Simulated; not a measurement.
**CSn: single point from an input written key by key**

Wanted for CSn: a single point from an input written key by key.

All numbers are computed with an electronic-structure code through its Python package. Level of theory: PBE0/def2-SVP.

## Step 1: The structure

Bond lengths: Sn1–C2 2.060 Å.

Input file input.yaml:

```yaml
crystal:
  periodic: [false, false, false]
  atoms:
    - { symbol: Sn, position_ang: [0.0, 0.0, 0.0] }
    - { symbol: C, position_ang: [0.0, 0.0, 2.06] }
magnetization:
  spin_polarized: true
  initial_magnetization: 2
basis:
  gaussian: { orbitals: def2-SVP }
hamiltonian:
  xc: pbe0
output:
  forces: true
```

## Step 2: The script

File csn_deck.py:

```python
# -*- coding: utf-8 -*-
"""CSn through the session interface."""

import dft as az
import numpy as np

session = az.Session.from_deck("input.yaml")
rep = session.plan(threads=1).execute().report

print(f"E = {rep['free_energy_ev']:.6f} eV = {rep['free_energy_ev'] / 27.211386246:.7f} Ha")
print("converged:", rep["converged"], " doubts:", rep["published_state_doubts"] or "none")
symbols = ["Sn", "C"]

forces = np.array(rep["forces_ev_ang"])
print("largest force", round(float(np.linalg.norm(forces, axis=1).max()), 4), "eV/A, rms", round(float(np.sqrt((forces ** 2).mean())), 4))
charges = rep["charge_distribution"]
dipole = np.array(charges["dipole_moment_e_ang"]) * 4.803205
print("dipole (D): {:.3f} {:.3f} {:.3f}, length {:.3f}".format(*dipole, np.linalg.norm(dipole)))
print("atom  Mulliken   Lowdin")
for symbol, m, l in zip(symbols, charges["mulliken_charges_e"], charges["lowdin_charges_e"]):
    print(f"{symbol:4s} {m:9.3f} {l:8.3f}")
```

## Step 3: Running it

Command:

```
python csn_deck.py
```

The program printed:

```text
E = -6860.768652 eV = -252.1285975 Ha
converged: True  doubts: none
largest force 0.5555 eV/A, rms 0.3207
dipole (D): 0.000 0.000 -2.418, length 2.418
atom  Mulliken   Lowdin
Sn       0.264    0.150
C       -0.264   -0.150
```

It took 2.7 s on 1 thread of Arm Neoverse V1, shared host; peak memory 0.16 GiB.

## Step 4: What the engine kept of the run

The report of the run holds:

| item | value |
| --- | --- |
| SCF cycles in all | 54 |
| orbitals | 40 |
| total energy (eV) | -6860.76865 |

## Step 5: Outcome

```
                           quantity          value
                       total energy  -6860.7687 eV
                      largest force     0.556 eV/Å
                      dipole moment         2.42 D
<S²> of the mean field (pure state)   2.287 (2.00)
```

**Reading.** Forces reach 0.56 eV/Å, so the atoms aren't at rest. The mean field is spin-contaminated. Notes:
- The geometry is a force-field or estimated start, not a minimum of this method, and the basis set is short of its limit.
- The run takes the species as open-shell (spin multiplicity 3), which needn't be its ground state.
- The Löwdin charges here are taken after orthogonalising the functions within each atom; they differ from plain Löwdin charges, and their signs can be unphysical.
- The spin state was assumed, and another may lie lower.
